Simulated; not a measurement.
# Al24Zn24N24O24 interface cell: relaxing cell and atoms and single point, part 2 of 3

Aim: for Al24Zn24N24O24 interface cell, 2 runs in a chain (relaxing cell and atoms and single point).

DFT PBEsol, scalar-relativistic, plane waves, PAW, and further levels as typed in the inputs. Earlier steps stand in the parts before.

## 2. Relaxing cell and atoms: Al24Zn24N24O24 interface cell, no spin

input.yaml

```yaml
crystal:
  lattice:
    - [6.22, 0.0, 0.0]
    - [-3.11, 5.3866780115, 0.0]
    - [0.0, 0.0, 30.6]
  atoms:
    - { symbol: Zn, position: [0.1666666667, 0.3333333333, 0.0] }
    - { symbol: "N", position: [0.1666666667, 0.3333333333, 0.0633333333] }
    - { symbol: Zn, position: [0.6666666667, 0.3333333333, 0.0] }
    - { symbol: "N", position: [0.6666666667, 0.3333333333, 0.0633333333] }
    - { symbol: Zn, position: [0.1666666667, 0.8333333333, 0.0] }
    - { symbol: "N", position: [0.1666666667, 0.8333333333, 0.0633333333] }
    - { symbol: Al, position: [0.6666666667, 0.8333333333, 0.0] }
    - { symbol: "N", position: [0.6666666667, 0.8333333333, 0.0633333333] }
    - { symbol: Al, position: [0.3333333333, 0.1666666667, 0.0833333333] }
    - { symbol: "N", position: [0.3333333333, 0.1666666667, 0.1466666667] }
    - { symbol: Al, position: [0.8333333333, 0.1666666667, 0.0833333333] }
    - { symbol: "N", position: [0.8333333333, 0.1666666667, 0.1466666667] }
    - { symbol: Al, position: [0.3333333333, 0.6666666667, 0.0833333333] }
    - { symbol: "N", position: [0.3333333333, 0.6666666667, 0.1466666667] }
    - { symbol: Al, position: [0.8333333333, 0.6666666667, 0.0833333333] }
    - { symbol: "N", position: [0.8333333333, 0.6666666667, 0.1466666667] }
    - { symbol: Al, position: [0.1666666667, 0.3333333333, 0.1666666667] }
    - { symbol: "N", position: [0.1666666667, 0.3333333333, 0.23] }
    - { symbol: Al, position: [0.6666666667, 0.3333333333, 0.1666666667] }
    - { symbol: "N", position: [0.6666666667, 0.3333333333, 0.23] }
    - { symbol: Al, position: [0.1666666667, 0.8333333333, 0.1666666667] }
    - { symbol: "N", position: [0.1666666667, 0.8333333333, 0.23] }
    - { symbol: Al, position: [0.6666666667, 0.8333333333, 0.1666666667] }
    - { symbol: "N", position: [0.6666666667, 0.8333333333, 0.23] }
    - { symbol: Al, position: [0.3333333333, 0.1666666667, 0.25] }
    - { symbol: "N", position: [0.3333333333, 0.1666666667, 0.3133333333] }
    - { symbol: Al, position: [0.8333333333, 0.1666666667, 0.25] }
    - { symbol: "N", position: [0.8333333333, 0.1666666667, 0.3133333333] }
    - { symbol: Al, position: [0.3333333333, 0.6666666667, 0.25] }
    - { symbol: "N", position: [0.3333333333, 0.6666666667, 0.3133333333] }
    - { symbol: Al, position: [0.8333333333, 0.6666666667, 0.25] }
    - { symbol: "N", position: [0.8333333333, 0.6666666667, 0.3133333333] }
    - { symbol: Al, position: [0.1666666667, 0.3333333333, 0.3333333333] }
    - { symbol: "N", position: [0.1666666667, 0.3333333333, 0.3966666667] }
    - { symbol: Al, position: [0.6666666667, 0.3333333333, 0.3333333333] }
    - { symbol: "N", position: [0.6666666667, 0.3333333333, 0.3966666667] }
    - { symbol: Al, position: [0.1666666667, 0.8333333333, 0.3333333333] }
    - { symbol: "N", position: [0.1666666667, 0.8333333333, 0.3966666667] }
    - { symbol: Al, position: [0.6666666667, 0.8333333333, 0.3333333333] }
    - { symbol: "N", position: [0.6666666667, 0.8333333333, 0.3966666667] }
    - { symbol: Al, position: [0.3333333333, 0.1666666667, 0.4166666667] }
    - { symbol: "N", position: [0.3333333333, 0.1666666667, 0.48] }
    - { symbol: Al, position: [0.8333333333, 0.1666666667, 0.4166666667] }
    - { symbol: "N", position: [0.8333333333, 0.1666666667, 0.48] }
    - { symbol: Al, position: [0.3333333333, 0.6666666667, 0.4166666667] }
    - { symbol: "N", position: [0.3333333333, 0.6666666667, 0.48] }
    - { symbol: Al, position: [0.8333333333, 0.6666666667, 0.4166666667] }
    - { symbol: "N", position: [0.8333333333, 0.6666666667, 0.48] }
    - { symbol: Al, position: [0.1666666667, 0.3333333333, 0.5] }
    - { symbol: O, position: [0.1666666667, 0.3333333333, 0.5633333333] }
    - { symbol: Al, position: [0.6666666667, 0.3333333333, 0.5] }
    - { symbol: O, position: [0.6666666667, 0.3333333333, 0.5633333333] }
    - { symbol: Al, position: [0.1666666667, 0.8333333333, 0.5] }
    - { symbol: O, position: [0.1666666667, 0.8333333333, 0.5633333333] }
    - { symbol: Zn, position: [0.6666666667, 0.8333333333, 0.5] }
    - { symbol: O, position: [0.6666666667, 0.8333333333, 0.5633333333] }
    - { symbol: Zn, position: [0.3333333333, 0.1666666667, 0.5833333333] }
    - { symbol: O, position: [0.3333333333, 0.1666666667, 0.6466666667] }
    - { symbol: Zn, position: [0.8333333333, 0.1666666667, 0.5833333333] }
    - { symbol: O, position: [0.8333333333, 0.1666666667, 0.6466666667] }
    - { symbol: Zn, position: [0.3333333333, 0.6666666667, 0.5833333333] }
    - { symbol: O, position: [0.3333333333, 0.6666666667, 0.6466666667] }
    - { symbol: Zn, position: [0.8333333333, 0.6666666667, 0.5833333333] }
    - { symbol: O, position: [0.8333333333, 0.6666666667, 0.6466666667] }
    - { symbol: Zn, position: [0.1666666667, 0.3333333333, 0.6666666667] }
    - { symbol: O, position: [0.1666666667, 0.3333333333, 0.73] }
    - { symbol: Zn, position: [0.6666666667, 0.3333333333, 0.6666666667] }
    - { symbol: O, position: [0.6666666667, 0.3333333333, 0.73] }
    - { symbol: Zn, position: [0.1666666667, 0.8333333333, 0.6666666667] }
    - { symbol: O, position: [0.1666666667, 0.8333333333, 0.73] }
    - { symbol: Zn, position: [0.6666666667, 0.8333333333, 0.6666666667] }
    - { symbol: O, position: [0.6666666667, 0.8333333333, 0.73] }
    - { symbol: Zn, position: [0.3333333333, 0.1666666667, 0.75] }
    - { symbol: O, position: [0.3333333333, 0.1666666667, 0.8133333333] }
    - { symbol: Zn, position: [0.8333333333, 0.1666666667, 0.75] }
    - { symbol: O, position: [0.8333333333, 0.1666666667, 0.8133333333] }
    - { symbol: Zn, position: [0.3333333333, 0.6666666667, 0.75] }
    - { symbol: O, position: [0.3333333333, 0.6666666667, 0.8133333333] }
    - { symbol: Zn, position: [0.8333333333, 0.6666666667, 0.75] }
    - { symbol: O, position: [0.8333333333, 0.6666666667, 0.8133333333] }
    - { symbol: Zn, position: [0.1666666667, 0.3333333333, 0.8333333333] }
    - { symbol: O, position: [0.1666666667, 0.3333333333, 0.8966666667] }
    - { symbol: Zn, position: [0.6666666667, 0.3333333333, 0.8333333333] }
    - { symbol: O, position: [0.6666666667, 0.3333333333, 0.8966666667] }
    - { symbol: Zn, position: [0.1666666667, 0.8333333333, 0.8333333333] }
    - { symbol: O, position: [0.1666666667, 0.8333333333, 0.8966666667] }
    - { symbol: Zn, position: [0.6666666667, 0.8333333333, 0.8333333333] }
    - { symbol: O, position: [0.6666666667, 0.8333333333, 0.8966666667] }
    - { symbol: Zn, position: [0.3333333333, 0.1666666667, 0.9166666667] }
    - { symbol: O, position: [0.3333333333, 0.1666666667, 0.98] }
    - { symbol: Zn, position: [0.8333333333, 0.1666666667, 0.9166666667] }
    - { symbol: O, position: [0.8333333333, 0.1666666667, 0.98] }
    - { symbol: Zn, position: [0.3333333333, 0.6666666667, 0.9166666667] }
    - { symbol: O, position: [0.3333333333, 0.6666666667, 0.98] }
    - { symbol: Zn, position: [0.8333333333, 0.6666666667, 0.9166666667] }
    - { symbol: O, position: [0.8333333333, 0.6666666667, 0.98] }
scf:
  occupations: { method: gaussian, width: 0.03 }
output:
  forces: true
  stress: true
  write_density: true
  write_potential: true
  elf: true
  volumetric_format: npy
kpoints:
  mp_grid: { grid: [3, 3, 1] }
hamiltonian:
  xc: pbesol
relax:
  f_tol: 0.02
  max_steps: 120
  cell: { fix: [a, b, angles] }
```

Command:

```sh
$ dft run input.yaml --threads 8 --pin off --max-ram 23552MiB --backend cpu --events-out ev --progress --plain --runs-dir out
```

Standard output:

```text
Warning: RAYON_NUM_THREADS=8 ignored (pool sized by the plan → 8); use --threads N
Engine: dft, x86_64-unknown-linux-gnu
Pseudopotentials: kind: paw
Pseudopotential: Zn, paw, valence charge 12, recommended cutoff 420 eV (normal), Zn.paw
Pseudopotential: N, paw, valence charge 5, recommended cutoff 420 eV (normal), N.paw
Pseudopotential: Al, paw, valence charge 3, recommended cutoff 420 eV (normal), Al.paw
Pseudopotential: O, paw, valence charge 6, recommended cutoff 420 eV (normal), O.paw
Functional definition: PBEsol
  exchange = pbesol_x
  correlation = pbesol_c
Crystal: 96 atoms, lattice volume = 1025.257 Å³
Basis set: ecut = 420 eV, 20107 PW (Γ), exchange–correlation on 90×90×432 points (8 copies of the dense FFT grid, shifted against one another)
Bands: 408, of which v1, the nominal top of the filled ones, is band 312 counted from 1 (311 counted from 0)
Symmetry: 6 space group operations
Space group: P3m1 (ITA 156), of the structure as read, at distance tolerance 1.0e-4 Å
k-points: 3 of 9 (time reversal used)
Non-local potential: Zn, projectors of the file, l = 0: 2, l = 1: 2, l = 2: 3, l = 3: 1
Non-local potential: N, projectors of the file, l = 0: 2, l = 1: 2, l = 2: 1
Non-local potential: Al, projectors of the file, l = 0: 2, l = 1: 2, l = 2: 1
Non-local potential: O, projectors of the file, l = 0: 2, l = 1: 2, l = 2: 1
PAW form: soft (Blöchl's): semilocal exchange-correlation on the pseudo side does not see the compensation charge
PAW frozen core: Zn, regenerated for the run's functional, and the local potential with it (the file was generated under x = pbe(κ = 0.804, μ = 0.2195149727645171), c = pbe(β = 0.06672455060314922))
PAW frozen core: N, regenerated for the run's functional, and the local potential with it (the file was generated under x = pbe(κ = 0.804, μ = 0.2195149727645171), c = pbe(β = 0.06672455060314922))
PAW frozen core: Al, regenerated for the run's functional, and the local potential with it (the file was generated under x = pbe(κ = 0.804, μ = 0.2195149727645171), c = pbe(β = 0.06672455060314922))
PAW frozen core: O, regenerated for the run's functional, and the local potential with it (the file was generated under x = pbe(κ = 0.804, μ = 0.2195149727645171), c = pbe(β = 0.06672455060314922))
PAW one-centre angular grid: Zn, 590 points (default); XC on 64 Gauss nodes
PAW one-centre angular grid: N, 110 points (default); XC on 64 Gauss nodes
PAW one-centre angular grid: Al, 110 points (default); XC on 64 Gauss nodes
PAW one-centre angular grid: O, 110 points (default); XC on 64 Gauss nodes
Initial density: superposition of atomic densities (neutral atoms: chi_scale 0, normalization atom), corrected by the library's trained network
Initial wavefunctions: pseudopotential atomic-orbital guess
Functional: x = pbesol(κ = 0.804, μ = 0.12345679012345678), c = pbesol(β = 0.046)
SCF iter   1: F=—  HF=-113950.552452 eV  |F-HF|=—  |Δ(HF+E_count)|=         —  Δρ=1.32e-2  dr2=1.76e0  ethr=1.77e-3  ⟨swp⟩=6.0  Hψ=5325  notcnv=0  defer=116
preconditioner: auto → Resta (q_TF=auto, 2.512 Å⁻¹)  ε∞=5.8  [insulator: Δε(μ)=0.246 eV  Ē_g=13.184 eV  σ=0.030 eV  W_gap=1.00  n_scr=294 (ndim 8)  ℏωp=29.0 eV  f_vac=0.000  D(μ)=0.00/eV (n_scr^D=0)  ε∞_Penn≈5.8]
SCF iter   2: F=—  HF=-113950.160094 eV  |F-HF|=—  |Δ(HF+E_count)|=   3.92e-1  Δρ=4.34e-3  dr2=4.32e-1  ethr=2.82e-4  ⟨swp⟩=2.7  Hψ=2126  notcnv=0  defer=265
SCF iter   3: F=—  HF=-113950.096947 eV  |F-HF|=—  |Δ(HF+E_count)|=   6.31e-2  Δρ=1.53e-3  dr2=1.82e-1  ethr=6.92e-5  ⟨swp⟩=2.0  Hψ=1607  notcnv=0  defer=270
SCF iter   4: F=—  HF=-113950.083486 eV  |F-HF|=—  |Δ(HF+E_count)|=   1.35e-2  Δρ=8.82e-4  dr2=1.03e-1  ethr=2.92e-5  ⟨swp⟩=2.3  Hψ=1553  notcnv=0  defer=270
SCF iter   5: F=—  HF=-113950.086760 eV  |F-HF|=—  |Δ(HF+E_count)|=   3.27e-3  Δρ=1.93e-3  dr2=3.18e-1  ethr=1.65e-5  ⟨swp⟩=1.3  Hψ=1413  notcnv=0  defer=267  recentre
SCF iter   6: F=—  HF=-113950.074284 eV  |F-HF|=—  |Δ(HF+E_count)|=   1.25e-2  Δρ=3.96e-4  dr2=2.49e-2  ethr=1.65e-5  ⟨swp⟩=2.0  Hψ=1101  notcnv=0  defer=267
[... 198 lines left out ...]
    - { symbol: N, position: [0.8402186342602448, 0.18043726852048936, 0.473095393100656] }
    - { symbol: Al, position: [0.33277047193453035, 0.6663852359672652, 0.41275379895291503] }
    - { symbol: N, position: [0.3195627314795106, 0.6597813657397552, 0.473095393100656] }
    - { symbol: Al, position: [0.8336147640327349, 0.6663852359672652, 0.41275379895291503] }
    - { symbol: N, position: [0.8402186342602447, 0.6597813657397552, 0.473095393100656] }
    - { symbol: Al, position: [0.16581079829755352, 0.3341892017024465, 0.4914031819070431] }
    - { symbol: O, position: [0.16675907307317195, 0.33324092692682794, 0.5507889409379385] }
    - { symbol: Al, position: [0.668378403404893, 0.3341892017024465, 0.4914031819070431] }
    - { symbol: O, position: [0.6664818538536559, 0.33324092692682794, 0.5507889409379385] }
    - { symbol: Al, position: [0.16581079829755346, 0.831621596595107, 0.4914031819070431] }
    - { symbol: O, position: [0.16675907307317184, 0.8335181461463438, 0.5507889409379385] }
    - { symbol: Zn, position: [0.6666666666666665, 0.8333333333333333, 0.4914356209905292] }
    - { symbol: O, position: [0.6666666666666665, 0.8333333333333333, 0.5570423638057848] }
    - { symbol: Zn, position: [0.33333333333333337, 0.16666666666666663, 0.5757778250300419] }
    - { symbol: O, position: [0.33333333333333337, 0.16666666666666663, 0.6381662355766774] }
    - { symbol: Zn, position: [0.8343560384121318, 0.16871207682426329, 0.5764834272663462] }
    - { symbol: O, position: [0.8348937351202458, 0.16978747024049137, 0.6392021249941919] }
    - { symbol: Zn, position: [0.3312879231757367, 0.6656439615878683, 0.5764834272663462] }
    - { symbol: O, position: [0.3302125297595086, 0.6651062648797542, 0.6392021249941919] }
    - { symbol: Zn, position: [0.8343560384121318, 0.6656439615878683, 0.5764834272663462] }
    - { symbol: O, position: [0.8348937351202457, 0.6651062648797542, 0.6392021249941919] }
    - { symbol: Zn, position: [0.16730719402324082, 0.3326928059767591, 0.663243516922782] }
    - { symbol: O, position: [0.16726339773216875, 0.3327366022678312, 0.7258687752951316] }
    - { symbol: Zn, position: [0.6653856119535182, 0.3326928059767591, 0.663243516922782] }
    - { symbol: O, position: [0.6654732045356624, 0.3327366022678312, 0.7258687752951316] }
    - { symbol: Zn, position: [0.16730719402324068, 0.8346143880464815, 0.663243516922782] }
    - { symbol: O, position: [0.16726339773216875, 0.8345267954643376, 0.7258687752951316] }
    - { symbol: Zn, position: [0.6666666666666665, 0.8333333333333333, 0.6618393855663445] }
    - { symbol: O, position: [0.6666666666666665, 0.8333333333333333, 0.7249584423562422] }
    - { symbol: Zn, position: [0.33333333333333337, 0.16666666666666663, 0.7502024862358636] }
    - { symbol: O, position: [0.33333333333333337, 0.16666666666666663, 0.8130260371018088] }
    - { symbol: Zn, position: [0.8328319456845088, 0.1656638913690175, 0.7492100085621065] }
    - { symbol: O, position: [0.8333898169473442, 0.1667796338946882, 0.8121110036795964] }
    - { symbol: Zn, position: [0.33433610863098245, 0.6671680543154911, 0.7492100085621065] }
    - { symbol: O, position: [0.3332203661053118, 0.6666101830526558, 0.8121110036795964] }
    - { symbol: Zn, position: [0.8328319456845088, 0.6671680543154911, 0.7492100085621065] }
    - { symbol: O, position: [0.8333898169473442, 0.6666101830526558, 0.8121110036795964] }
    - { symbol: Zn, position: [0.16591970624703525, 0.33408029375296466, 0.8360709635274289] }
    - { symbol: O, position: [0.16531675277749663, 0.3346832472225033, 0.8991890253523022] }
    - { symbol: Zn, position: [0.6681605875059293, 0.33408029375296466, 0.8360709635274289] }
    - { symbol: O, position: [0.6693664944450066, 0.3346832472225033, 0.8991890253523022] }
    - { symbol: Zn, position: [0.16591970624703517, 0.8318394124940705, 0.8360709635274289] }
    - { symbol: O, position: [0.16531675277749652, 0.8306335055549932, 0.8991890253523022] }
    - { symbol: Zn, position: [0.6666666666666665, 0.8333333333333333, 0.8356077142654492] }
    - { symbol: O, position: [0.6666666666666665, 0.8333333333333333, 0.8985579521960234] }
    - { symbol: Zn, position: [0.33333333333333337, 0.16666666666666663, 0.921742167410009] }
    - { symbol: O, position: [0.33333333333333337, 0.16666666666666663, 0.9837430193556648] }
    - { symbol: Zn, position: [0.8326061731368539, 0.16521234627370757, 0.9226136920028702] }
    - { symbol: O, position: [0.8219326697113717, 0.14386533942274318, 0.9863820319849081] }
    - { symbol: Zn, position: [0.33478765372629243, 0.6673938268631462, 0.9226136920028702] }
    - { symbol: O, position: [0.35613466057725685, 0.6780673302886284, 0.9863820319849081] }
    - { symbol: Zn, position: [0.8326061731368539, 0.6673938268631462, 0.9226136920028702] }
    - { symbol: O, position: [0.8219326697113718, 0.6780673302886284, 0.9863820319849081] }
```

Run time: 3.4 min. Hardware: 8 threads of Intel Xeon 6975P-C (Granite Rapids), shared host; peak memory 5.3 GiB.

Step by step:

| step | energy from step 1 (eV/cell) | largest force component (eV/Å) | pressure (GPa) | volume (Å³) |
| --- | --- | --- | --- | --- |
| 1 | 0.0000 | 2.6474 | 6.93 | 1025.26 |
| 2 | -2.2553 | 1.6127 | 5.38 | 1031.93 |
| 3 | -3.1731 | 0.4590 | 3.39 | 1042.51 |
| 4 | -3.2232 | 0.2486 | 3.46 | 1041.89 |
| 5 | -3.2310 | 0.0584 | 3.21 | 1043.03 |
| 6 | -3.2309 | 0.0142 | 3.14 | 1043.39 |
| 7 | -3.2317 | 0.0035 | 3.18 | 1043.21 |
| 8 | -3.3160 | 0.0053 | 3.31 | 1043.21 |
| 9 | -3.3137 | 0.0054 | 3.18 | 1043.93 |
| 10 | -3.3166 | 0.0054 | 3.18 | 1043.93 |

Step 1 is the start. Steps 8, 10 each repeat the geometry before them on a plane-wave basis chosen anew, so the energy can jump there without any move.

|  | before | after | change |
| --- | --- | --- | --- |
| a (Å) | 6.220 | 6.220 | 0.0 % |
| b (Å) | 6.220 | 6.220 | 0.0 % |
| c (Å) | 30.600 | 31.157 | +1.8 % |
| volume (Å³/atom) | 10.68 | 10.87 | +1.8 % |
| shortest distance (Å) | 1.897 | 1.810 | -4.6 % |
| space group (0.01 Å) | P3m1 | P3m1 | same |

Forces and stress were held to the start's 6 operations: a distortion of lower symmetry was not tested.

Density in a lattice plane of the grid's cell (edges 6.22 and 31.16 Å, at 0.165 of the third edge), which holds Al and N and Zn and O.

Ten even steps from '0' (0.05 e/Å³) to '9' (38.91 e/Å³):
```
000000
000000
000000
001001
009009
000000
001001
000000
000000
000000
000000
000000
000000
000000
000000
000000
000000
000000
000000
000000
```
Columns run along the first of these edges and rows up along the second, over one cell in 6 and 20 even steps from the bottom left corner. Atoms in the plane (fractional): Al at (0.33, 0.09), N at (0.33, 0.15), Al at (0.83, 0.09), N at (0.83, 0.15), Al at (0.33, 0.25), N at (0.33, 0.31), Al at (0.83, 0.25), N at (0.83, 0.31), Al at (0.33, 0.41), N at (0.33, 0.47), Al at (0.83, 0.41), N at (0.84, 0.47), Zn at (0.33, 0.58), O at (0.33, 0.64), Zn at (0.83, 0.58), O at (0.83, 0.64), Zn at (0.33, 0.75), O at (0.33, 0.81), Zn at (0.83, 0.75), O at (0.83, 0.81), Zn at (0.33, 0.92), O at (0.33, 0.98), Zn at (0.83, 0.92), O at (0.82, 0.99).

ELF in the same plane.

Ten even steps from ' ' (0.00) to '@' (0.87):
```
....::......
----..----..
....--....::
----%%--==%%
....  ....  
....  ....  
::::##::--##
............
====..====::
++++%%++==%%
====@@--==@@
%%%%  %%%%  
::::==::::==
****##****##
####  ####  
::::..::::..
####..####..
====  ====  
----  ----  
::::@@..::%%
```
Columns run along the first of these edges and rows up along the second, over one cell in 6 and 20 even steps from the bottom left corner. Atoms in the plane (fractional): Al at (0.33, 0.09), N at (0.33, 0.15), Al at (0.83, 0.09), N at (0.83, 0.15), Al at (0.33, 0.25), N at (0.33, 0.31), Al at (0.83, 0.25), N at (0.83, 0.31), Al at (0.33, 0.41), N at (0.33, 0.47), Al at (0.83, 0.41), N at (0.84, 0.47), Zn at (0.33, 0.58), O at (0.33, 0.64), Zn at (0.83, 0.58), O at (0.83, 0.64), Zn at (0.33, 0.75), O at (0.33, 0.81), Zn at (0.83, 0.75), O at (0.83, 0.81), Zn at (0.33, 0.92), O at (0.33, 0.98), Zn at (0.83, 0.92), O at (0.82, 0.99).

Both are smooth fields of the valence electrons: close to the nuclei they are not physical.

The highest ELF values outside the cores: 0.89 on the N–Al line, 0.7 Å from N; 0.88 on the Al–N line, 0.9 Å from Al; 0.87 on the O–Al line, 0.7 Å from O.

(Part 2 of 3 ends here.)
